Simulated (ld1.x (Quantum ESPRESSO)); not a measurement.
# Pseudopotential generation for Te: TM, PBEsol, part 2 of 2

Aim: build the potential from the settings below, then test how well it stands in for the atom: other configurations, scattering, ghost states and the plane-wave cutoff that it needs.

ld1.x (Quantum ESPRESSO) 7.5; PBEsol, fully relativistic. The steps go on from the part before.

**3. Testing the new file in other configurations**

Te.test.in

```
 &input
   title='Te', zed=52., rel=2, dft='PBESOL', iswitch=2,
   config='[Kr] 4d10 5s2 5p4 5d-2', rel_dist='average'
 /
 &test
   file_pseudo='Te.UPF', nconf=8,
   configts(1)='5s2 5p4',
   configts(2)='5s2 5p3',
   configts(3)='5s2 5p2',
   configts(4)='5s2 5p1',
   configts(5)='5s2 5p0',
   configts(6)='5s0 5p6',
   configts(7)='5s2 5p4.3',
   configts(8)='5s1 5p5'
 /
```

Run with:

```bash
$ ld1.x < Te.test.in > Te.test.out
```

Te.test.out, the pseudopotential blocks:

```text
     ---------------------- Testing the pseudopotential ----------------------

     Te
     dirac relativistic calculation

     atomic number is 52.00   valence charge is  6.00
     dft =PBESOL   lsd =0 sic =0 latt =0  beta=0.20 tr2=1.0E-14
     mesh =1245 r(mesh) =  99.36066 xmin = -7.00 dx = 0.01250

     n l  j  nl             e AE (Ry)       e PS (Ry)    De AE-PS (Ry)
     1 0 0.5 5S   1( 2.00)       -1.11242       -1.11242        0.00001
     2 1 0.5 5P   1( 1.33)       -0.47934       -0.47933       -0.00001
     2 1 1.5 5P   1( 2.67)       -0.42032       -0.42032        0.00000

     eps = 6.5E-15  iter = 18

     Etot =  -13587.813166 Ry,   -6793.906583 Ha, -184871.616152 eV
     Etotps =   -23.844957 Ry,     -11.922478 Ha,    -324.427161 eV

     Ekin =       4.615244 Ry,       2.307622 Ha,      62.793600 eV
     Encl =     -30.232603 Ry,     -15.116301 Ha,    -411.335516 eV
     Ehrt =      13.160839 Ry,       6.580419 Ha,     179.062332 eV
     Ecxc =     -11.715278 Ry,      -5.857639 Ha,    -159.394472 eV
     (Ecc =      -7.462295 Ry,      -3.731148 Ha,    -101.529696 eV)
     Epseu=       0.326841 Ry,       0.163420 Ha,       4.446896 eV

     ---------------------- End of pseudopotential test ----------------------

     ---------------------- Testing the pseudopotential ----------------------

     Te
     dirac relativistic calculation

     atomic number is 52.00   valence charge is  6.00
     dft =PBESOL   lsd =0 sic =0 latt =0  beta=0.20 tr2=1.0E-14
     mesh =1245 r(mesh) =  99.36066 xmin = -7.00 dx = 0.01250

     n l  j  nl             e AE (Ry)       e PS (Ry)    De AE-PS (Ry)
     1 0 0.5 5S   1( 2.00)       -1.72644       -1.72716        0.00072
     2 1 0.5 5P   1( 1.00)       -1.05561       -1.05599        0.00038
     2 1 1.5 5P   1( 2.00)       -0.98652       -0.98686        0.00034

     eps = 2.8E-15  iter = 11

     Etot =  -13587.094788 Ry,   -6793.547394 Ha, -184861.842120 eV
     Etotps =   -23.126472 Ry,     -11.563236 Ha,    -314.651686 eV
     dEtot_ae =       0.718378 Ry
     dEtot_ps =       0.718484 Ry,   Delta E=      -0.000106 Ry

     Ekin =       4.234364 Ry,       2.117182 Ha,      57.611451 eV
     Encl =     -26.250702 Ry,     -13.125351 Ha,    -357.158996 eV
     Ehrt =       9.790462 Ry,       4.895231 Ha,     133.206021 eV
     Ecxc =     -11.187076 Ry,      -5.593538 Ha,    -152.207926 eV
     (Ecc =      -7.462295 Ry,      -3.731148 Ha,    -101.529696 eV)
     Epseu=       0.286480 Ry,       0.143240 Ha,       3.897763 eV

     ---------------------- End of pseudopotential test ----------------------

     ---------------------- Testing the pseudopotential ----------------------

     Te
     dirac relativistic calculation

     atomic number is 52.00   valence charge is  6.00
     dft =PBESOL   lsd =0 sic =0 latt =0  beta=0.20 tr2=1.0E-14
     mesh =1245 r(mesh) =  99.36066 xmin = -7.00 dx = 0.01250

     n l  j  nl             e AE (Ry)       e PS (Ry)    De AE-PS (Ry)
     1 0 0.5 5S   1( 2.00)       -2.40955       -2.41277        0.00323
     2 1 0.5 5P   1( 0.67)       -1.69796       -1.70012        0.00215
     2 1 1.5 5P   1( 1.33)       -1.61818       -1.62020        0.00202

     eps = 7.0E-15  iter = 10

     Etot =  -13585.772292 Ry,   -6792.886146 Ha, -184843.848647 eV
     Etotps =   -21.802941 Ry,     -10.901471 Ha,    -296.644124 eV
     dEtot_ae =       2.040874 Ry
     dEtot_ps =       2.042016 Ry,   Delta E=      -0.001141 Ry

     Ekin =       3.627438 Ry,       1.813719 Ha,      49.353815 eV
     Encl =     -21.739662 Ry,     -10.869831 Ha,    -295.783170 eV
     Ehrt =       6.668704 Ry,       3.334352 Ha,      90.732340 eV
     Ecxc =     -10.578382 Ry,      -5.289191 Ha,    -143.926224 eV
     (Ecc =      -7.462295 Ry,      -3.731148 Ha,    -101.529696 eV)
     Epseu=       0.218961 Ry,       0.109480 Ha,       2.979115 eV

     ---------------------- End of pseudopotential test ----------------------

     ---------------------- Testing the pseudopotential ----------------------

     Te
     dirac relativistic calculation

     atomic number is 52.00   valence charge is  6.00
     dft =PBESOL   lsd =0 sic =0 latt =0  beta=0.20 tr2=1.0E-14
     mesh =1245 r(mesh) =  99.36066 xmin = -7.00 dx = 0.01250

     n l  j  nl             e AE (Ry)       e PS (Ry)    De AE-PS (Ry)
     1 0 0.5 5S   1( 2.00)       -3.14406       -3.15306        0.00900  !
     2 1 0.5 5P   1( 0.33)       -2.38989       -2.39664        0.00675  !
     2 1 1.5 5P   1( 0.67)       -2.29874       -2.30527        0.00653  !

     eps = 1.1E-15  iter =  9

     Etot =  -13583.788885 Ry,   -6791.894442 Ha, -184816.863015 eV
     Etotps =   -19.815515 Ry,      -9.907757 Ha,    -269.603813 eV
     dEtot_ae =       4.024281 Ry
     dEtot_ps =       4.029442 Ry,   Delta E=      -0.005160 Ry

     Ekin =       2.800053 Ry,       1.400027 Ha,      38.096666 eV
     Encl =     -16.821229 Ry,      -8.410615 Ha,    -228.864480 eV
     Ehrt =       3.998056 Ry,       1.999028 Ha,      54.396319 eV
     Ecxc =      -9.915918 Ry,      -4.957959 Ha,    -134.912941 eV
     (Ecc =      -7.462295 Ry,      -3.731148 Ha,    -101.529696 eV)
     Epseu=       0.123523 Ry,       0.061762 Ha,       1.680623 eV

     ---------------------- End of pseudopotential test ----------------------

     ---------------------- Testing the pseudopotential ----------------------

     Te
     dirac relativistic calculation

     atomic number is 52.00   valence charge is  6.00
     dft =PBESOL   lsd =0 sic =0 latt =0  beta=0.20 tr2=1.0E-14
     mesh =1245 r(mesh) =  99.36066 xmin = -7.00 dx = 0.01250

     n l  j  nl             e AE (Ry)       e PS (Ry)    De AE-PS (Ry)
     1 0 0.5 5S   1( 2.00)       -3.91737       -3.93772        0.02035  !
     2 1 0.5 5P   1( 0.00)       -3.11914       -3.13563        0.01649  !
     2 1 1.5 5P   1( 0.00)       -3.01586       -3.03220        0.01634  !

     eps = 5.1E-17  iter =  7

     Etot =  -13581.101802 Ry,   -6790.550901 Ha, -184780.303396 eV
     Etotps =   -17.117504 Ry,      -8.558752 Ha,    -232.895500 eV
     dEtot_ae =       6.711364 Ry
     dEtot_ps =       6.727453 Ry,   Delta E=      -0.016089 Ry

     Ekin =       1.753350 Ry,       0.876675 Ha,      23.855544 eV
     Encl =     -11.574709 Ry,      -5.787354 Ha,    -157.481936 eV
     Ehrt =       1.923323 Ry,       0.961661 Ha,      26.168142 eV
     Ecxc =      -9.219468 Ry,      -4.609734 Ha,    -125.437250 eV
     (Ecc =      -7.462295 Ry,      -3.731148 Ha,    -101.529696 eV)

     ---------------------- End of pseudopotential test ----------------------

     ---------------------- Testing the pseudopotential ----------------------

     Te
     dirac relativistic calculation

     atomic number is 52.00   valence charge is  6.00
     dft =PBESOL   lsd =0 sic =0 latt =0  beta=0.20 tr2=1.0E-14
     mesh =1245 r(mesh) =  99.36066 xmin = -7.00 dx = 0.01250

     n l  j  nl             e AE (Ry)       e PS (Ry)    De AE-PS (Ry)
     1 0 0.5 5S   1( 0.00)       -1.21931       -1.22260        0.00330
     2 1 0.5 5P   1( 2.00)       -0.56159       -0.56235        0.00077
     2 1 1.5 5P   1( 4.00)       -0.49684       -0.49715        0.00031

     eps = 1.5E-15  iter =  7

     Etot =  -13586.439240 Ry,   -6793.219620 Ha, -184852.922929 eV
     Etotps =   -22.468226 Ry,     -11.234113 Ha,    -305.695791 eV
     dEtot_ae =       1.373927 Ry
     dEtot_ps =       1.376730 Ry,   Delta E=      -0.002804 Ry

     Ekin =       5.291123 Ry,       2.645561 Ha,      71.989389 eV
     Encl =     -29.488292 Ry,     -14.744146 Ha,    -401.208652 eV
     Ehrt =      12.664916 Ry,       6.332458 Ha,     172.314954 eV
     Ecxc =     -11.471425 Ry,      -5.735712 Ha,    -156.076685 eV
     (Ecc =      -7.462295 Ry,      -3.731148 Ha,    -101.529696 eV)
     Epseu=       0.535452 Ry,       0.267726 Ha,       7.285202 eV

     ---------------------- End of pseudopotential test ----------------------

     ---------------------- Testing the pseudopotential ----------------------

     Te
     dirac relativistic calculation

     atomic number is 52.00   valence charge is  6.00
     dft =PBESOL   lsd =0 sic =0 latt =0  beta=0.20 tr2=1.0E-14
     mesh =1245 r(mesh) =  99.36066 xmin = -7.00 dx = 0.01250

     n l  j  nl             e AE (Ry)       e PS (Ry)    De AE-PS (Ry)
     1 0 0.5 5S   1( 2.00)       -0.94607       -0.94605       -0.00002
     2 1 0.5 5P   1( 1.43)       -0.32328       -0.32327       -0.00001
     2 1 1.5 5P   1( 2.87)       -0.26715       -0.26716        0.00001

     eps = 1.1E-15  iter = 17

     Etot =  -13587.921816 Ry,   -6793.960908 Ha, -184873.094410 eV
     Etotps =   -23.953606 Ry,     -11.976803 Ha,    -325.905413 eV
     dEtot_ae =      -0.108650 Ry
     dEtot_ps =      -0.108649 Ry,   Delta E=      -0.000000 Ry

     Ekin =       4.684064 Ry,       2.342032 Ha,      63.729939 eV
     Encl =     -31.293815 Ry,     -15.646908 Ha,    -425.774045 eV
     Ehrt =      14.174386 Ry,       7.087193 Ha,     192.852346 eV
     Ecxc =     -11.852024 Ry,      -5.926012 Ha,    -161.255002 eV
     (Ecc =      -7.462295 Ry,      -3.731148 Ha,    -101.529696 eV)
     Epseu=       0.333783 Ry,       0.166892 Ha,       4.541349 eV

     ---------------------- End of pseudopotential test ----------------------

     ---------------------- Testing the pseudopotential ----------------------

     Te
     dirac relativistic calculation

     atomic number is 52.00   valence charge is  6.00
     dft =PBESOL   lsd =0 sic =0 latt =0  beta=0.20 tr2=1.0E-14
     mesh =1245 r(mesh) =  99.36066 xmin = -7.00 dx = 0.01250

     n l  j  nl             e AE (Ry)       e PS (Ry)    De AE-PS (Ry)
     1 0 0.5 5S   1( 1.00)       -1.16755       -1.16914        0.00159
     2 1 0.5 5P   1( 1.67)       -0.52175       -0.52209        0.00034
     2 1 1.5 5P   1( 3.33)       -0.45978       -0.45990        0.00012

     eps = 9.9E-15  iter = 13

     Etot =  -13587.133314 Ry,   -6793.566657 Ha, -184862.366286 eV
     Etotps =   -23.164406 Ry,     -11.582203 Ha,    -315.167801 eV
     dEtot_ae =       0.679853 Ry
     dEtot_ps =       0.680550 Ry,   Delta E=      -0.000698 Ry

     Ekin =       4.942215 Ry,       2.471107 Ha,      67.242259 eV
     Encl =     -29.841148 Ry,     -14.920574 Ha,    -406.009500 eV
     Ehrt =      12.895586 Ry,       6.447793 Ha,     175.453381 eV
     Ecxc =     -11.589085 Ry,      -5.794542 Ha,    -157.677527 eV
     (Ecc =      -7.462295 Ry,      -3.731148 Ha,    -101.529696 eV)
     Epseu=       0.428026 Ry,       0.214013 Ha,       5.823587 eV

     ---------------------- End of pseudopotential test ----------------------
```

The tests as a table, with energies relative to 5s2 5p4.

| valence configuration | charge | ΔE all-electron (eV) | error AE − PS (meV) |
| --- | --- | --- | --- |
| 5s2 5p3 | +1 | 9.774 | -1.4 |
| 5s2 5p2 | +2 | 27.768 | -16 |
| 5s2 5p1 | +3 | 54.753 | -70 |
| 5s2 5p0 | +4 | 91.313 | -219 |
| 5s0 5p6 | 0 | 18.693 | -38 |
| 5s2 5p4.3 | -0.3 | -1.478 | 0.0 |
| 5s1 5p5 | 0 | 9.250 | -9.5 |

**4. Scattering by logarithmic derivatives**

Taken from the files of the generation run. The phase is arctan(r·u′/u) with u = r·R, unwrapped, with energies in Ry. A pole is an energy at which the radial function vanishes at the test radius. The pseudo phase is shifted by a multiple of π to meet the all-electron one at the reference energy. Levels narrower than the energy grid can be missing from the poles. The last column is the largest difference on the grid between −1 and +1 Ry.

| channel | radius (bohr) | reference (Ry) | poles AE | poles PS | window around the reference with phases within 0.05 rad (Ry) | largest difference near zero (rad) |
| --- | --- | --- | --- | --- | --- | --- |
| s | 2.05 | -1.11 | 2.15 | 1.95 | below 4.1 | 0.008 |
| p1/2 | 2.05 | -0.48 | 3.74 | 3.52 | the whole range | 0.007 |
| p3/2 | 2.05 | -0.42 | 4.17 | 3.73 | the whole range | 0.013 |
| d3/2 | 2.05 | 0.35 | -2.92 | none | -2.3 to 1.7 | 0.006 |
| d5/2 | 2.05 | 0.35 | -2.80 | none | -2.2 to 1.7 | 0.007 |

Phases (rad) along the scan:

| E (Ry) | p3/2 AE | p3/2 PS | s AE | s PS |
| --- | --- | --- | --- | --- |
| -3.00 | 1.216 | 1.209 | 1.064 | 1.059 |
| -2.52 | 1.167 | 1.161 | 0.923 | 0.918 |
| -2.04 | 1.099 | 1.093 | 0.657 | 0.652 |
| -1.56 | 0.994 | 0.989 | 0.121 | 0.118 |
| -1.08 | 0.817 | 0.814 | -0.592 | -0.592 |
| -0.60 | 0.489 | 0.489 | -1.034 | -1.036 |
| -0.12 | -0.083 | -0.085 | -1.253 | -1.257 |
| 0.36 | -0.682 | -0.691 | -1.375 | -1.380 |
| 0.84 | -1.039 | -1.053 | -1.451 | -1.459 |
| 1.32 | -1.231 | -1.246 | -1.505 | -1.515 |
| 1.80 | -1.344 | -1.361 | -1.546 | -1.559 |
| 2.28 | -1.419 | -1.437 | -1.579 | -1.596 |
| 2.76 | -1.472 | -1.492 | -1.608 | -1.630 |
| 3.24 | -1.512 | -1.534 | -1.634 | -1.663 |
| 3.72 | -1.545 | -1.570 | -1.659 | -1.697 |
| 4.20 | -1.573 | -1.601 | -1.684 | -1.737 |
| 4.68 | -1.597 | -1.630 | -1.710 | -1.788 |

**5. Plane-wave convergence, by spherical Bessel functions**

A separate test, outside the generator: the pseudo-atom's Hamiltonian at the reference potential is diagonalised in spherical Bessel functions j_l(qr) that vanish at 20 bohr, with q² up to the cutoff.

All-electron valence levels (Ry): 5p1/2 -0.4793, 5p3/2 -0.4203, 5s -1.1124. The lowest levels of each channel (Ry) by cutoff; the last column sums, over occupied levels, occupation times the distance from the level at 400 Ry. A positive value at high cutoff is not a bound level.

| cutoff (Ry) | p1/2 #1 | p3/2 #1 | d3/2 #1 | d5/2 #1 | s #1 | f #1 | Σ f·Δε (mRy) |
| --- | --- | --- | --- | --- | --- | --- | --- |
| 8 | -0.4579 | -0.4067 | 0.0505 | 0.0505 | -1.0617 | 0.1132 | 166.4 |
| 12 | -0.4722 | -0.4165 | 0.0503 | 0.0503 | -1.0994 | 0.1132 | 45.8 |
| 18 | -0.4783 | -0.4187 | 0.0492 | 0.0492 | -1.1018 | 0.1132 | 27.1 |
| 25 | -0.4786 | -0.4194 | 0.0476 | 0.0478 | -1.1070 | 0.1132 | 14.3 |
| 30 | -0.4790 | -0.4200 | 0.0462 | 0.0466 | -1.1105 | 0.1132 | 5.3 |
| 40 | -0.4793 | -0.4202 | 0.0417 | 0.0433 | -1.1120 | 0.1132 | 1.3 |
| 50 | -0.4793 | -0.4202 | 0.0305 | 0.0370 | -1.1121 | 0.1132 | 0.9 |
| 60 | -0.4793 | -0.4203 | -0.0103 | 0.0195 | -1.1123 | 0.1132 | 0.2 |
| 400 | -0.4793 | -0.4203 | -4.2619 | -4.0019 | -1.1124 | 0.1132 | 0.0 |

The sum stays within 10 mRy from 30 Ry and within 1 mRy from 50 Ry. The sum leaves out empty levels, which can need more. Ghost test: ghost states, bound below the all-electron valence or empty levels of the same l: d3/2 at -58.0 eV, d5/2 at -54.4 eV.

**6. What came out**

This closing draws on all 2 parts.

| quantity | value |
| --- | --- |
| cutoffs for 10 and 1 mRy, occupied levels | 30 Ry and 50 Ry |
| bound ghosts | d3/2 at -57.99 eV, d5/2 at -54.45 eV |
| largest test error (AE − PS) | -219 meV, for 5s2 5p0 |
| largest phase difference near zero energy, channels read | 0.013 rad |

A bound ghost (d3/2, d5/2) makes it unfit for use: electrons can fall into a state that the atom doesn't have. By total energies transferability is fair for so large an energy: the largest error is 219 meV on 91.3 eV, for 5s2 5p0. That test lies far up in energy; among those under 40 eV, nearer to bonding, the largest error is 38 meV. By its cutoff, 30 Ry for the looser tolerance, it is soft on the atom at that tolerance. The slowest occupied level is 5s: taken alone it needs 35 Ry to come within 1 mRy, against 25 Ry for 5p. Near zero energy the phases of the channels with partial waves agree within 0.013 rad.

Cost: the calculation behind this needed 1.3 s of wall time on one thread (processor not recorded).
